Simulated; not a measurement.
# 64-atom supercell of chalcopyrite ZnSiP2

What do PBEsol, HSE06 and r²SCAN give for the perfect crystal in this cell, and at what cost?

Program: an electronic-structure code, PAW, plane waves. These are calculated values, not measurements.

## (1) Starting point

64 atoms (16 Zn, 16 Si, 32 P); a = 10.705 Å, b = 10.705 Å, c = 10.445 Å, α = 90.00°, β = 90.00°, γ = 90.00°.

Plan of the steps: (2) PBEsol cell relaxation at the single k point (½, ½, ½), on 7 threads; (3) HSE06 single point at the Γ point alone, on 7 threads; (4) r²SCAN single point at the Γ point alone, on 7 threads.

## (2) PBEsol relaxation of the cell and the positions

in.yaml

```yaml
crystal:
  lattice:
    - [10.704629, -0.000052, -0.000014]
    - [-0.000052, 10.704629, -0.000014]
    - [-0.000013, -0.000013, 10.445182]
  atoms:
    - { symbol: Zn, position: [0.000000, 0.000000, 0.000000] }
    - { symbol: Zn, position: [0.000000, 0.500000, 0.000000] }
    - { symbol: Zn, position: [0.500000, 0.000000, 0.000000] }
    - { symbol: Zn, position: [0.500000, 0.500000, 0.000000] }
    - { symbol: Zn, position: [0.000000, 0.250000, 0.249999] }
    - { symbol: Zn, position: [0.000000, 0.750000, 0.249999] }
    - { symbol: Zn, position: [0.500000, 0.250000, 0.249999] }
    - { symbol: Zn, position: [0.500000, 0.750000, 0.249999] }
    - { symbol: Zn, position: [0.250000, 0.000000, 0.749999] }
    - { symbol: Zn, position: [0.250000, 0.500000, 0.749999] }
    - { symbol: Zn, position: [0.750000, 0.000000, 0.749999] }
    - { symbol: Zn, position: [0.750000, 0.500000, 0.749999] }
    - { symbol: Zn, position: [0.250000, 0.250000, 0.499999] }
    - { symbol: Zn, position: [0.250000, 0.750000, 0.499999] }
    - { symbol: Zn, position: [0.750000, 0.250000, 0.499999] }
    - { symbol: Zn, position: [0.750000, 0.750000, 0.499999] }
    - { symbol: Si, position: [0.000000, 0.000000, 0.500000] }
    - { symbol: Si, position: [0.000000, 0.500000, 0.500000] }
    - { symbol: Si, position: [0.500000, 0.000000, 0.500000] }
    - { symbol: Si, position: [0.500000, 0.500000, 0.500000] }
    - { symbol: Si, position: [0.250000, 0.000000, 0.250000] }
    - { symbol: Si, position: [0.250000, 0.500000, 0.250000] }
    - { symbol: Si, position: [0.750000, 0.000000, 0.250000] }
    - { symbol: Si, position: [0.750000, 0.500000, 0.250000] }
    - { symbol: Si, position: [0.250000, 0.250000, 0.000000] }
    - { symbol: Si, position: [0.250000, 0.750000, 0.000000] }
    - { symbol: Si, position: [0.750000, 0.250000, 0.000000] }
    - { symbol: Si, position: [0.750000, 0.750000, 0.000000] }
    - { symbol: Si, position: [0.000000, 0.250000, 0.750000] }
    - { symbol: Si, position: [0.000000, 0.750000, 0.750000] }
    - { symbol: Si, position: [0.500000, 0.250000, 0.750000] }
    - { symbol: Si, position: [0.500000, 0.750000, 0.750000] }
    - { symbol: P, position: [0.132266, 0.124999, 0.125001] }
    - { symbol: P, position: [0.132266, 0.624999, 0.125001] }
    - { symbol: P, position: [0.632266, 0.124999, 0.125001] }
    - { symbol: P, position: [0.632266, 0.624999, 0.125001] }
    - { symbol: P, position: [0.117734, 0.125000, 0.625001] }
    - { symbol: P, position: [0.117734, 0.625000, 0.625001] }
    - { symbol: P, position: [0.617734, 0.125000, 0.625001] }
    - { symbol: P, position: [0.617734, 0.625000, 0.625001] }
    - { symbol: P, position: [0.367734, 0.375000, 0.125001] }
    - { symbol: P, position: [0.367734, 0.875000, 0.125001] }
    - { symbol: P, position: [0.867734, 0.375000, 0.125001] }
    - { symbol: P, position: [0.867734, 0.875000, 0.125001] }
    - { symbol: P, position: [0.375000, 0.117734, 0.375001] }
    - { symbol: P, position: [0.375000, 0.617734, 0.375001] }
    - { symbol: P, position: [0.875000, 0.117734, 0.375001] }
    - { symbol: P, position: [0.875000, 0.617734, 0.375001] }
    - { symbol: P, position: [0.124999, 0.382266, 0.375001] }
    - { symbol: P, position: [0.124999, 0.882266, 0.375001] }
    - { symbol: P, position: [0.624999, 0.382266, 0.375001] }
    - { symbol: P, position: [0.624999, 0.882266, 0.375001] }
    - { symbol: P, position: [0.125000, 0.367734, 0.875001] }
    - { symbol: P, position: [0.125000, 0.867734, 0.875001] }
    - { symbol: P, position: [0.625000, 0.367734, 0.875001] }
    - { symbol: P, position: [0.625000, 0.867734, 0.875001] }
    - { symbol: P, position: [0.382266, 0.374999, 0.625001] }
    - { symbol: P, position: [0.382266, 0.874999, 0.625001] }
    - { symbol: P, position: [0.882266, 0.374999, 0.625001] }
    - { symbol: P, position: [0.882266, 0.874999, 0.625001] }
    - { symbol: P, position: [0.374999, 0.132266, 0.875001] }
    - { symbol: P, position: [0.374999, 0.632266, 0.875001] }
    - { symbol: P, position: [0.874999, 0.132266, 0.875001] }
    - { symbol: P, position: [0.874999, 0.632266, 0.875001] }
kpoints:
  mp_grid: { grid: [1, 1, 1], shift: [0.5, 0.5, 0.5] }
hamiltonian:
  xc: pbesol
scf:
  occupations: { method: fermi_dirac, width: 0.01 }
relax:
  f_tol: 0.03
  max_steps: 80
  escape_saddle: false
  adjacent_minimum: "off"
  cell: { fix: [alpha, beta, gamma] }
output:
  forces: true
  eigenvalues: true
  populations: true
```

The program printed:

```text
Pseudopotentials: kind: paw
Functional definition: PBEsol
  exchange = pbesol_x
  correlation = pbesol_c
Crystal: 64 atoms, lattice volume = 1196.904 Å³
Basis set: ecut = 420 eV, 23319 PW (Γ), exchange–correlation on 144×144×144 points (8 copies of the dense FFT grid, shifted against one another)
Bands: 272, of which v1, the nominal top of the filled ones, is band 208 counted from 1 (207 counted from 0)
Symmetry: 32 space group operations
k-points: 1
Non-local potential: Zn, projectors of the file, l = 0: 2, l = 1: 2, l = 2: 3, l = 3: 1
Non-local potential: Si, projectors of the file, l = 0: 2, l = 1: 2, l = 2: 2
Non-local potential: P, projectors of the file, l = 0: 2, l = 1: 2, l = 2: 2
PAW form: soft (Blöchl's): semilocal exchange-correlation on the pseudo side does not see the compensation charge
PAW frozen core: Zn, regenerated for the run's functional, and the local potential with it (the file was generated under x = pbe(κ = 0.804, μ = 0.2195149727645171), c = pbe(β = 0.06672455060314922))
PAW frozen core: Si, regenerated for the run's functional, and the local potential with it (the file was generated under x = pbe(κ = 0.804, μ = 0.2195149727645171), c = pbe(β = 0.06672455060314922))
PAW frozen core: P, regenerated for the run's functional, and the local potential with it (the file was generated under x = pbe(κ = 0.804, μ = 0.2195149727645171), c = pbe(β = 0.06672455060314922))
PAW one-centre angular grid: Zn, 590 points (default); XC on 64 Gauss nodes
PAW one-centre angular grid: Si, 110 points (default); XC on 64 Gauss nodes
PAW one-centre angular grid: P, 110 points (default); XC on 64 Gauss nodes
Initial density: superposition of atomic densities (neutral atoms: chi_scale 0, normalization atom), corrected by the library's trained network
Initial wavefunctions: pseudopotential atomic-orbital guess
Functional: x = pbesol(κ = 0.804, μ = 0.12345679012345678), c = pbesol(β = 0.046)
SCF iter   1: F=—  HF=-86136.046986 eV  |F-HF|=—  |Δ(HF+E_count)|=         —  Δρ=2.82e-3  dr2=6.73e-2  ethr=1.77e-3  ⟨swp⟩=8.0  Hψ=1420  notcnv=0  defer=8
preconditioner: auto → Resta (q_TF=auto, 2.288 Å⁻¹)  ε∞=6.5  [insulator: Δε(μ)=2.564 eV  Ē_g=9.295 eV  σ=0.010 eV  W_gap=1.00  n_scr=250 (ndim 8)  ℏωp=21.9 eV  f_vac=0.000  D(μ)=0.00/eV (n_scr^D=0)  ε∞_Penn≈6.5]
SCF iter   2: F=—  HF=-86136.034850 eV  |F-HF|=—  |Δ(HF+E_count)|=   1.21e-2  Δρ=1.04e-3  dr2=1.50e-2  ethr=1.62e-5  ⟨swp⟩=2.0  Hψ=505  notcnv=0  defer=48
SCF iter   3: F=—  HF=-86136.030959 eV  |F-HF|=—  |Δ(HF+E_count)|=   3.89e-3  Δρ=8.03e-4  dr2=6.50e-3  ethr=3.60e-6  ⟨swp⟩=2.0  Hψ=416  notcnv=0  defer=48
SCF iter   4: F=—  HF=-86136.029262 eV  |F-HF|=—  |Δ(HF+E_count)|=   1.70e-3  Δρ=1.56e-4  dr2=2.76e-4  ethr=1.56e-6  ⟨swp⟩=2.0  Hψ=432  notcnv=0  defer=48
SCF iter   5: F=—  HF=-86136.029242 eV  |F-HF|=—  |Δ(HF+E_count)|=   2.08e-5  Δρ=7.56e-5  dr2=6.85e-5  ethr=6.63e-8  ⟨swp⟩=2.0  Hψ=384  notcnv=0  defer=48
SCF iter   6: F=—  HF=-86136.030557 eV  |F-HF|=—  |Δ(HF+E_count)|=   1.32e-3  Δρ=1.36e-5  dr2=1.90e-6  ethr=1.65e-8  ⟨swp⟩=2.0  Hψ=432  notcnv=0  defer=48
SCF iter   7: F=—  HF=-86136.030558 eV  |F-HF|=—  |Δ(HF+E_count)|=   1.14e-6  Δρ=5.49e-6  dr2=4.87e-7  ethr=4.56e-10  ⟨swp⟩=2.0  Hψ=392  notcnv=0  defer=48
SCF iter   8: F=-86136.030558 eV  HF=-86136.030558 eV  |F-HF|=2.47e-8  |Δ(HF+E_count)|=   1.35e-7  Δρ=1.51e-6  dr2=3.81e-8  ethr=2.40e-11  ⟨swp⟩=11.0  Hψ=1517  notcnv=0
SCF 1 converged in 8 iterations: F = -86136.030558 eV  dr2 = 3.81e-8
relax step   1: F+E_penalty+E_count = -86136.03055788 eV  Δ(F+E_penalty+E_count) = +0.000e0 eV  max|allowed force component| = 1.517e-1 eV/Å  Δτ_max = 0.0000 Å  P = +0.507 GPa  Ω = 1196.904 Å³  fix = [alpha, beta, gamma]  reactions: gamma -0.000 GPa/rad  (8 SCF iters, dr2 threshold 1.00e-7 eV, accepted)
[... 13 lines left out ...]
relax step   2: F+E_penalty+E_count = -86136.07260422 eV  Δ(F+E_penalty+E_count) = -4.205e-2 eV  max|allowed force component| = 7.811e-2 eV/Å  Δτ_max = 0.0075 Å  P = +0.190 GPa  Ω = 1201.710 Å³  energy of the carried Pulay correction = -1.513e-3 eV  fix = [alpha, beta, gamma]  reactions: gamma -0.001 GPa/rad  (6 SCF iters, dr2 threshold 1.44e-6 eV, accepted)
[... 8 lines left out ...]
relax step   3: F+E_penalty+E_count = -86136.08171512 eV  Δ(F+E_penalty+E_count) = -9.111e-3 eV  max|allowed force component| = 8.491e-3 eV/Å  Δτ_max = 0.0076 Å  P = -0.029 GPa  Ω = 1205.475 Å³  energy of the carried Pulay correction = -2.695e-3 eV  fix = [alpha, beta, gamma]  reactions: gamma -0.001 GPa/rad  (6 SCF iters, dr2 threshold 3.81e-7 eV, accepted)
[... 10 lines left out ...]
relax step   4: F+E_penalty+E_count = -86136.08239634 eV  Δ(F+E_penalty+E_count) = -6.812e-4 eV  max|allowed force component| = 8.315e-4 eV/Å  Δτ_max = 0.0005 Å  P = +0.006 GPa  Ω = 1204.945 Å³  energy of the carried Pulay correction = -2.529e-3 eV  fix = [alpha, beta, gamma]  reactions: gamma -0.001 GPa/rad  (5 SCF iters, dr2 threshold 2.61e-8 eV, accepted)
[... 9 lines left out ...]
relax step   5: F+E_penalty+E_count = -86136.08461818 eV  Δ(F+E_penalty+E_count) = -2.222e-3 eV  max|allowed force component| = 8.830e-4 eV/Å  Δτ_max = 0.0000 Å  P = +0.008 GPa  Ω = 1204.945 Å³  fix = [alpha, beta, gamma]  reactions: gamma -0.001 GPa/rad  stress off target by 2.27e-2 GPa on what of the cell is left free  SCF on the basis re-selected at this cell (its energy is not comparable with [...]
SCF converged after 5 iterations
Free energy (F): -86136.084618 eV
Harris-Foulkes:  -86136.084618 eV  (|F-HF|=4.34e-9)
Internal energy: -86136.084618 eV  (E = F + TS)
E sigma→0 (E₀):  -86136.084618 eV
Fermi energy:    7.648246 eV
--- Per-component energies (eV) ---
  E_band       = 417.347611
  E_kinetic    = 5036.953319
  E_local      = -35889.798887  (includes V_loc(G=0)·N_el)
  E_nonlocal   = 11292.438390
  E_hartree    = 15042.308545
  E_xc         = -5026.766371
  E_vxc        = -3568.837947  (∫ρ·V_xc dr)
  E_paw        = -54320.553659  (= ΣΔE_a)
  E_vpaw       = -6538.020415  (= ΣTr[D̂ρ^β])
  E_aug_tail   = -0.005571  (compensation charges beyond the density's cutoff)
  E_ewald      = -22285.398108
  E_core_change = 14.737723  (= ΣΔE_core)
  E_smearing   = -0.000000  (= −TS)
  E_closure    = -0.000000  (closes the sum)
  Σ components = -86136.084618   (vs F -86136.084618, Δ=0.00e0)
--- Forces (eV/Å), atoms counted from 1 ---
  atom   1  Zn     0.00000000     0.00000000     0.00000014
  atom   2  Zn     0.00000000     0.00000000     0.00000014
  atom   3  Zn     0.00000000     0.00000000     0.00000014
  atom   4  Zn     0.00000000     0.00000000     0.00000014
  atom   5  Zn     0.00000000     0.00000000     0.00000014
  atom   6  Zn     0.00000000     0.00000000     0.00000014
  atom   7  Zn     0.00000000     0.00000000     0.00000014
  atom   8  Zn     0.00000000     0.00000000     0.00000014
  atom   9  Zn     0.00000000     0.00000000     0.00000014
  atom  10  Zn     0.00000000     0.00000000     0.00000014
  atom  11  Zn     0.00000000     0.00000000     0.00000014
  atom  12  Zn     0.00000000     0.00000000     0.00000014
  atom  13  Zn     0.00000000     0.00000000     0.00000014
  atom  14  Zn     0.00000000     0.00000000     0.00000014
  atom  15  Zn     0.00000000     0.00000000     0.00000014
  atom  16  Zn     0.00000000     0.00000000     0.00000014
  atom  17  Si    -0.00000000    -0.00000000    -0.00000080
  atom  18  Si    -0.00000000    -0.00000000    -0.00000080
  atom  19  Si    -0.00000000    -0.00000000    -0.00000080
  atom  20  Si    -0.00000000    -0.00000000    -0.00000080
  atom  21  Si    -0.00000000    -0.00000000    -0.00000080
  atom  22  Si    -0.00000000    -0.00000000    -0.00000080
  atom  23  Si    -0.00000000    -0.00000000    -0.00000080
  atom  24  Si    -0.00000000    -0.00000000    -0.00000080
  atom  25  Si    -0.00000000    -0.00000000    -0.00000080
  atom  26  Si    -0.00000000    -0.00000000    -0.00000080
  atom  27  Si    -0.00000000    -0.00000000    -0.00000080
  atom  28  Si    -0.00000000    -0.00000000    -0.00000080
  atom  29  Si    -0.00000000    -0.00000000    -0.00000080
  atom  30  Si    -0.00000000    -0.00000000    -0.00000080
  atom  31  Si    -0.00000000    -0.00000000    -0.00000080
  atom  32  Si    -0.00000000    -0.00000000    -0.00000080
  atom  33  P     -0.00088303     0.00000023     0.00000032
  atom  34  P     -0.00088303     0.00000023     0.00000032
  atom  35  P     -0.00088303     0.00000023     0.00000032
  atom  36  P     -0.00088303     0.00000023     0.00000032
  atom  37  P      0.00088303    -0.00000023     0.00000032
  atom  38  P      0.00088303    -0.00000023     0.00000032
  atom  39  P      0.00088303    -0.00000023     0.00000032
  atom  40  P      0.00088303    -0.00000023     0.00000032
  atom  41  P      0.00088303    -0.00000023     0.00000032
  atom  42  P      0.00088303    -0.00000023     0.00000032
  atom  43  P      0.00088303    -0.00000023     0.00000032
  atom  44  P      0.00088303    -0.00000023     0.00000032
  atom  45  P     -0.00000023     0.00088303     0.00000032
  atom  46  P     -0.00000023     0.00088303     0.00000032
  atom  47  P     -0.00000023     0.00088303     0.00000032
  atom  48  P     -0.00000023     0.00088303     0.00000032
  atom  49  P      0.00000023    -0.00088303     0.00000032
  atom  50  P      0.00000023    -0.00088303     0.00000032
  atom  51  P      0.00000023    -0.00088303     0.00000032
  atom  52  P      0.00000023    -0.00088303     0.00000032
  atom  53  P     -0.00000023     0.00088303     0.00000032
  atom  54  P     -0.00000023     0.00088303     0.00000032
  atom  55  P     -0.00000023     0.00088303     0.00000032
  atom  56  P     -0.00000023     0.00088303     0.00000032
  atom  57  P     -0.00088303     0.00000023     0.00000032
  atom  58  P     -0.00088303     0.00000023     0.00000032
  atom  59  P     -0.00088303     0.00000023     0.00000032
  atom  60  P     -0.00088303     0.00000023     0.00000032
  atom  61  P      0.00000023    -0.00088303     0.00000032
  atom  62  P      0.00000023    -0.00088303     0.00000032
  atom  63  P      0.00000023    -0.00088303     0.00000032
  atom  64  P      0.00000023    -0.00088303     0.00000032
  max |Σ_I F_I| component: 1.85e-7 eV/Å
--- Stress (GPa, compression-positive) ---
        0.000690       0.000645       0.000000
        0.000645       0.000690       0.000000
        0.000000       0.000000       0.022671
  P = ⅓ Tr σ = 0.0080 GPa (0.080 kbar)
--- Band table (eV) ---
  k-point 0: bands = [... 196 lower levels ..., "6.2695", "6.2695", "6.2695", "6.2695", "6.3683", "6.3683", "6.3683", "6.3683", "6.3683", "6.3683", "6.3683", "6.3683", "8.9281", "8.9281", "8.9281", "8.9281", "8.9282", "8.9282", "8.9282", "8.9282", "9.0430", "9.0430", "9.0430", "9.0430", ... 52 higher levels ...]
--- Relaxed structure (4 steps of the walk, 4 accepted, 1 SCFs on fresh bases) ---
  F+E_penalty+E_count = -86136.08461818 eV   max|allowed force component| = 8.830e-4 eV/Å   (the final SCF, on the basis selected at the relaxed cell)
  cell:  # Å, volume = 1204.9451 Å³
    - [10.755912726735358, -5.224911235852982e-5, -3.4020147025793855e-7]
    - [-5.224911235852982e-5, 10.755912726735358, -3.4020147025794025e-7]
    - [3.2943044644151977e-7, 3.29430446441518e-7, 10.41532218046931]
  atoms:
    - { symbol: Zn, position: [9.520016142616311e-18, 1.6424830846688646e-17, -1.173553143066949e-7] }
    - { symbol: Zn, position: [9.519627713395427e-18, 0.5, -1.17355314306695e-7] }
[... 62 atoms left out; the next input holds them all, rounded ...]
--- Löwdin populations: 64 sites ---
  site symbol       q [e]
     0     Zn     10.7480
     1     Zn     10.7480
     2     Zn     10.7480
     3     Zn     10.7480
     4     Zn     10.7480
     5     Zn     10.7480
     6     Zn     10.7480
     7     Zn     10.7480
     8     Zn     10.7480
     9     Zn     10.7480
    10     Zn     10.7480
    11     Zn     10.7480
    12     Zn     10.7480
    13     Zn     10.7480
    14     Zn     10.7480
    15     Zn     10.7480
    16     Si      3.6121
    17     Si      3.6121
    18     Si      3.6121
    19     Si      3.6121
    20     Si      3.6121
    21     Si      3.6121
    22     Si      3.6121
    23     Si      3.6121
    24     Si      3.6121
    25     Si      3.6121
    26     Si      3.6121
    27     Si      3.6121
    28     Si      3.6121
    29     Si      3.6121
    30     Si      3.6121
    31     Si      3.6121
    32      P      5.6374
    33      P      5.6374
    34      P      5.6374
    35      P      5.6374
    36      P      5.6374
    37      P      5.6374
    38      P      5.6374
    39      P      5.6374
    40      P      5.6374
    41      P      5.6374
    42      P      5.6374
    43      P      5.6374
    44      P      5.6374
    45      P      5.6374
    46      P      5.6374
    47      P      5.6374
    48      P      5.6374
    49      P      5.6374
    50      P      5.6374
    51      P      5.6374
    52      P      5.6374
    53      P      5.6374
    54      P      5.6374
    55      P      5.6374
    56      P      5.6374
    57      P      5.6374
    58      P      5.6374
    59      P      5.6374
    60      P      5.6374
    61      P      5.6374
    62      P      5.6374
    63      P      5.6374
  spilling = 0.014039 (of n_electrons = 416.000000)
```

Wall time 26 s (7 threads, shared host); peak memory 2.3 GiB.

The walk (solves on a freshly chosen basis count as rows, and their energies jump a little):

```
accepted step  energy change (eV)  largest force component (eV/Å)  SCF cycles  pressure (GPa)
            1               0.000                           0.152           8            0.51
            2              -0.042                           0.078           6            0.19
            3              -0.051                           0.008           6           -0.03
            4              -0.052                           0.001           5            0.01
            5              -0.054                           0.001           5            0.01
```

|  | before | after | change |
| --- | --- | --- | --- |
| a (Å) | 10.705 | 10.756 | +0.48 % |
| b (Å) | 10.705 | 10.756 | +0.48 % |
| c (Å) | 10.445 | 10.415 | -0.29 % |
| volume (Å³/atom) | 18.702 | 18.827 | +0.67 % |

Bond lengths by pair after relaxation (within a distance cut, which drops stretched bonds):

```csv
pair,count,mean (Å),spread (Å),least,most
P–Si,64,2.251,0.000,2.251,2.251
P–Zn,64,2.360,0.000,2.360,2.360
```

Top filled level 6.368 eV, lowest empty level 8.928 eV: 2.56 eV apart at the single k point (½, ½, ½).

(Part 1 of 3 ends here.)
